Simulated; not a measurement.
# CH3AgOSi (Ag(CO)(SiH3)): the cost of one run

Computed with an electronic-structure code, Gaussian basis. Level: the settings change from run to run.

2 further runs of the same task are left out: 2 set aside as unsound or not needed. Runs told in other sessions of the task aren't counted.

## (1) The relaxed structure

The structure was relaxed beforehand with PBE0-D4/def2-SVP. Ag takes a core potential in def2 sets; no spin-orbit term is included.

7 atoms, charge 0, spin multiplicity 1.

Atoms are counted from 1 here; the program's logs count them from 0.

Bond lengths: Ag1–C2 2.128 Å, Ag1–Si4 2.426 Å, C2–O3 1.125 Å, Si4–H5 1.504 Å, Si4–H6 1.504 Å, Si4–H7 1.504 Å. Angles: C2–Ag1–Si4 179.7°, Ag1–C2–O3 179.6°, Ag1–Si4–H5 113.5°, Ag1–Si4–H6 113.4°, Ag1–Si4–H7 113.4°, H5–Si4–H6 105.2°, H5–Si4–H7 105.2°, H6–Si4–H7 105.2°.

## (2) wB97M-V/def2-SVPD

Options: charge +1, multiplicity 2, restricted open-shell orbitals, coordinates scaled by 0.96, the search for lower states set to light.

in.yaml

```yaml
crystal:
  periodic: [false, false, false]
  atoms:
    - {symbol: Ag, position_ang: [-0.027077, -0.017389, 0.838208]}
    - {symbol: C, position_ang: [-0.108597, -0.078776, 2.878457]}
    - {symbol: O, position_ang: [-0.156753, -0.117768, 3.956775]}
    - {symbol: Si, position_ang: [0.057636, 0.042498, -1.488108]}
    - {symbol: H, position_ang: [1.371367, 0.339050, -2.008049]}
    - {symbol: H, position_ang: [-0.813409, 1.036604, -2.068803]}
    - {symbol: H, position_ang: [-0.323177, -1.204219, -2.108489]}
basis:
  gaussian: {orbitals: def2-SVPD}
total_charge: 1
magnetization: {spin_polarized: false, initial_magnetization: 1}
hamiltonian: {xc: {name: wB97M-V}}
scf: {lower_state_search: light}
output: {forces: true}
```

Launch:

```bash
> dft run in.yaml --threads 4 --pin off --events-out ev --progress --plain --max-ram 3916MiB
```

**Question.** How long does this run take on 4 threads of Arm Neoverse V2, shared host, and how much memory does it need?

About 11 s, with a peak of 0.68 GiB.
